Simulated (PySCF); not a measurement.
**C4H8BF: NMR shifts and electronic excitations**

Aim: predict the NMR shifts and electronic excitations of C4H8BF (`F[C@H]1CBCC1`).

Programs: PySCF 2.14.0, with density-fitted response routines of our own. Each step states its level of theory. These are calculated values for one molecule in the gas phase, unless marked as measured. Atoms count from 0, in the outputs and in this text.

### 1 Starting geometry

14 atoms, charge 0, multiplicity 1; geometry from: GFN2-xTB, normal-mode sample at 1000 K. It lies 1.78 eV above the xTB minimum.

Bonds of the start (Å): F0–C1 1.42, C1–C2 1.53, C2–B3 1.65, B3–C4 1.67, C4–C5 1.55, C5–C1 1.57, C1–H6 1.11, C2–H7 1.23, C2–H8 1.12, B3–H9 1.23, C4–H10 1.16, C4–H11 1.18, C5–H12 1.10, C5–H13 1.10.

### 2 Chemical shifts: PBE0/pcSseg-1

Job settings and geometry (Å):

```
{"job": {"kind": "nmr", "xc": "PBE0", "basis": "pcSseg-1"}, "charge": 0, "multiplicity": 1}
F      1.548611    -1.879760     0.175171
C      0.594721    -0.899030     0.541832
C      1.223398     0.364364    -0.046499
B      0.080540     1.552876    -0.171867
C     -1.229761     0.527967    -0.297838
C     -0.865337    -0.960357    -0.044248
H      0.714497    -0.871577     1.646259
H      1.442928     0.321588    -1.255133
H      2.220118     0.601252     0.400822
H     -0.186854     2.757789    -0.153371
H     -1.802330     0.368020    -1.289738
H     -1.927658     0.935622     0.555549
H     -0.950263    -1.239081    -1.107223
H     -1.567055    -1.605536     0.512380
```

With the program's defaults for keys left out, this is: GIAO PBE0/pcSseg-1 NMR shielding, non-relativistic, gas phase.

Run with:

```sh
$ OMP_NUM_THREADS=1 python probes_run.py task.json out
```

This one command runs all jobs of the session in turn.

What it wrote:

```text
coarse grid: 11480 points
cycle   1  E = -281.4014375182  dE =  3.013e-01  |g| = 5.486e-01  |ddm| = 3.084e+00
cycle   2  E = -281.3630510775  dE =  3.839e-02  |g| = 7.614e-01  |ddm| = 9.685e-01
cycle   3  E = -281.4619132527  dE = -9.886e-02  |g| = 5.475e-02  |ddm| = 5.637e-01
cycle   4  E = -281.4622827935  dE = -3.695e-04  |g| = 3.586e-02  |ddm| = 6.560e-02
cycle   5  E = -281.4625677915  dE = -2.850e-04  |g| = 4.877e-03  |ddm| = 3.287e-02
cycle   6  E = -281.4625730146  dE = -5.223e-06  |g| = 1.413e-03  |ddm| = 5.849e-03
final grid: 110624 points
cycle   7  E = -281.5049137479  dE = -3.143e-05  |g| = 7.019e-03  |ddm| = 2.332e-02
cycle   8  E = -281.5049018316  dE =  1.192e-05  |g| = 1.059e-02  |ddm| = 1.432e-02
cycle   9  E = -281.5049254509  dE = -2.362e-05  |g| = 6.916e-04  |ddm| = 7.923e-03
cycle  10  E = -281.5049255371  dE = -8.617e-08  |g| = 2.537e-04  |ddm| = 8.037e-04
cycle  11  E = -281.5049255474  dE = -1.029e-08  |g| = 4.737e-05  |ddm| = 1.963e-04
cycle  12  E = -281.5049255479  dE = -5.286e-10  |g| = 1.387e-05  |ddm| = 5.207e-05
converged SCF energy = -281.5049255479

GIAO shielding tensors (ppm)
atom      isotropic    diamagn.    paramagn.     s11        s22        s33       span
  0 F      357.950     472.131    -114.181    335.161    363.467    375.222     40.061
  1 C       77.166     241.795    -164.628     22.547     77.098    131.854    109.307
  2 C      123.287     251.058    -127.771     99.587    126.862    143.413     43.826
  3 B        7.782     192.584    -184.802    -71.324    -20.794    115.462    186.786
  4 C      136.855     251.909    -115.054    122.096    134.645    153.826     31.730
  5 C      149.254     248.873     -99.619    124.863    145.993    176.905     52.041
  6 H       25.462      29.243      -3.781     23.243     25.780     27.362      4.119
  7 H       27.362      26.977       0.384     23.828     26.129     32.128      8.299
  8 H       27.943      28.879      -0.936     24.740     26.734     32.356      7.617
  9 H       22.170      27.448      -5.277     16.036     24.692     25.783      9.747
 10 H       26.960      28.884      -1.924     20.742     27.359     32.779     12.037
 11 H       28.604      27.990       0.614     23.395     27.833     34.583     11.189
 12 H       27.853      31.217      -3.364     22.173     28.686     32.699     10.526
 13 H       28.887      29.302      -0.415     24.999     27.491     34.169      9.170
```

Wall time 22 s (1 thread of Intel Xeon Platinum 8259CL at 2.50GHz, shared host); peak memory 0.69 GiB.

Shifts follow as δ = σ(reference) − σ, with reference shieldings (ppm) from runs at the same level and on the same kind of geometry: ¹H TMS 31.72, ¹³C TMS 186.9, ¹⁹F CFCl3 170.9, ¹¹B BF3·OEt2 100.1. The references are single molecules in the gas phase. Each atom is listed at this fixed geometry, with no averaging over motion; a spectrum would average atoms that exchange fast.

```csv
atoms,environment,σ (ppm),δ (ppm)
C1,sp3 CH bonded to F,77.2,109.8
C2,sp3 CH2 bonded to B,123.3,63.6
C4,sp3 CH2 bonded to B,136.9,50.1
C5,sp3 CH2 in a ring,149.3,37.7
H9,"hydrogen on a boron bonded to 2 C, in a 5-membered ring",22.17,9.55
H6,hydrogen on an sp3 CH bonded to F,25.46,6.25
H10,hydrogen on an sp3 CH2 bonded to B,26.96,4.76
H7,hydrogen on an sp3 CH2 bonded to B,27.36,4.36
H12,hydrogen on an sp3 CH2 in a ring,27.85,3.86
H8,hydrogen on an sp3 CH2 bonded to B,27.94,3.77
H11,hydrogen on an sp3 CH2 bonded to B,28.60,3.11
H13,hydrogen on an sp3 CH2 in a ring,28.89,2.83
F0,fluorine on an sp3 carbon,358.0,-187.0
B3,"boron bonded to 2 C, H, in a 5-membered ring",7.8,92.3
```

The run also stored atomic charges by several schemes (e):

```csv
atoms,Mulliken,IAO,Hirshfeld,ESP fit
F0,-0.35,-0.34,-0.15,-0.32
C1,0.20,0.18,0.07,0.33
C2,-0.52,-0.35,-0.14,-0.30
B3,0.39,0.15,0.18,0.25
C4,-0.55,-0.36,-0.14,-0.25
C5,-0.19,-0.28,-0.08,-0.33
```

Mayer bond orders: F0–C1 0.87, C1–C2 1.03, C2–B3 0.98, B3–C4 0.91, C4–C5 0.99, C5–C1 0.99.

Ring of atoms C1, C2, B3, C4, C5: NICS(0) 0.3, NICS(1) -2.6, NICS(1)zz -0.9 ppm.

The two faces differ (NICS(1)zz 2.3 and -4.2 ppm).

### 3 Excited states and response: wB97X-D/def2-SVPD

Settings changed since step 2:

```diff
@@ -1,2 +1,2 @@
-{"job": {"kind": "nmr", "xc": "PBE0", "basis": "pcSseg-1"}, "charge": 0, "multiplicity": 1}
+{"job": {"kind": "uv", "xc": "wB97X-D", "basis": "def2-SVPD", "nstates": 5, "ntriplets": 2}, "charge": 0, "multiplicity": 1}
 F      1.548611    -1.879760     0.175171
```

Level: TDDFT wB97X-D/def2-SVPD, vertical, gas phase, core orbitals frozen in the response.

What it wrote:

```text
coarse grid: 11480 points
cycle   1  E = -281.4829642837  dE =  4.184e-01  |g| = 5.231e-01  |ddm| = 4.425e+00
cycle   2  E = -281.4868210643  dE = -3.857e-03  |g| = 5.940e-01  |ddm| = 1.052e+00
cycle   3  E = -281.5429830430  dE = -5.616e-02  |g| = 5.178e-02  |ddm| = 4.755e-01
cycle   4  E = -281.5435266027  dE = -5.436e-04  |g| = 2.657e-02  |ddm| = 1.040e-01
cycle   5  E = -281.5437094553  dE = -1.829e-04  |g| = 4.870e-03  |ddm| = 4.528e-02
cycle   6  E = -281.5437172812  dE = -7.826e-06  |g| = 9.202e-04  |ddm| = 1.065e-02
final grid: 110624 points
cycle   7  E = -281.5863187536  dE = -1.287e-04  |g| = 6.707e-03  |ddm| = 1.350e-01
cycle   8  E = -281.5863195610  dE = -8.074e-07  |g| = 7.648e-03  |ddm| = 2.060e-02
cycle   9  E = -281.5863288463  dE = -9.285e-06  |g| = 5.354e-04  |ddm| = 5.917e-03
cycle  10  E = -281.5863289887  dE = -1.424e-07  |g| = 3.018e-04  |ddm| = 2.338e-03
cycle  11  E = -281.5863290206  dE = -3.195e-08  |g| = 7.549e-05  |ddm| = 5.877e-04
cycle  12  E = -281.5863290258  dE = -5.201e-09  |g| = 3.161e-05  |ddm| = 2.244e-04
cycle  13  E = -281.5863290271  dE = -1.227e-09  |g| = 9.918e-06  |ddm| = 1.259e-04
cycle  14  E = -281.5863290272  dE = -1.331e-10  |g| = 4.281e-06  |ddm| = 3.858e-05
converged SCF energy = -281.5863290272

Static polarisability (au): isotropic 64.324, principal 55.987 66.675 70.311

Singlet excitations
state   eV       nm        f      main configurations
  1   5.0749    244.3   0.00127   H->L 0.92
  2   6.2952    197.0   0.00388   H-1->L 0.82, H-4->L 0.09
  3   7.2487    171.0   0.02983   H-2->L 0.95
  4   7.4090    167.3   0.00600   H-3->L 0.88
  5   7.5588    164.0   0.01335   H->L+1 0.67, H-4->L 0.14

Triplet excitations (Tamm-Dancoff, eV): 4.6086 5.8338
```

Wall time 32 s (1 thread of Intel Xeon Platinum 8259CL at 2.50GHz, shared host); peak memory 0.78 GiB.

The orbitals next to the gap, with their largest atomic shares:

```csv
orbital,eV,atoms
HOMO−3,-11.45,"C4 22 %, C5 21 %, F0 19 %"
HOMO−2,-11.04,"C1 15 %, F0 15 %, C5 14 %"
HOMO−1,-10.85,"B3 17 %, C4 17 %, F0 15 %"
HOMO,-9.87,"C4 24 %, B3 24 %, C2 21 %"
LUMO,0.61,"B3 52 %, C4 12 %, C2 11 %"
LUMO+1,1.85,"B3 57 %, H7 6 %, C4 5 %"
LUMO+2,2.72,"C1 18 %, H6 16 %, F0 12 %"
```

With each of the 5 states as a Gaussian band of 0.4 eV half-width at 1/e, the curve within the window shown has maxima at 245 nm (ε 51), 196 nm (ε 160), 169 nm (ε 1,800) L/(mol cm). Beyond the last state computed it falls off for lack of states. The curve at chosen wavelengths:

(nm, ε (L/mol/cm)): (158, 495), (163, 1231), (168, 1761), (172, 1657), (177, 1039), (182, 459), (187, 202), (191, 159), (196, 162), (201, 145), (206, 100), (210, 63), (215, 31), (220, 18), (225, 19), (229, 26), (234, 37), (239, 47), (244, 51), (248, 50), (253, 43), (258, 33), (263, 23), (267, 16), (272, 10), (277, 6)

Further results of this job:

```csv
property,computed
dipole moment (D),1.92
polarisability (Å³),9.53
HOMO–LUMO gap (eV),10.49
−ε(HOMO) (eV),9.87
```

### 4 What came out

| quantity | value |
| --- | --- |
| ¹³C shifts against TMS (PBE0/pcSseg-1) | 109.8, 63.6, 50.1, 37.7 ppm |
| ¹H shifts against TMS (PBE0/pcSseg-1) | 9.55, 6.25, 4.76, 4.36, 3.86, 3.77, 3.11, 2.83 ppm |
| ¹⁹F shifts against CFCl3 (PBE0/pcSseg-1) | -187.0 ppm |
| ¹¹B shifts against BF3·OEt2 (PBE0/pcSseg-1) | 92.3 ppm |
| lowest singlet (wB97X-D/def2-SVPD) | 5.07 eV (244 nm), f = 0.001 |
| brightest single state of those computed | state 3, 7.25 eV, f = 0.030 |
| lowest triplet | 4.61 eV |

In words: Shifts at one fixed geometry are not the observed spectrum, which averages over the motion. At PBE0/pcSseg-1: The widest tensor belongs to B3: span 187 ppm, with a paramagnetic part of -185 ppm. The lowest singlet, at 5.07 eV, is HOMO→LUMO 0.92 and is weak; of the 5 states computed, the strongest absorption comes from state 3 at 7.25 eV. The lowest triplet lies 0.47 eV below the lowest singlet (triplets in Tamm-Dancoff, singlets in full TDDFT).
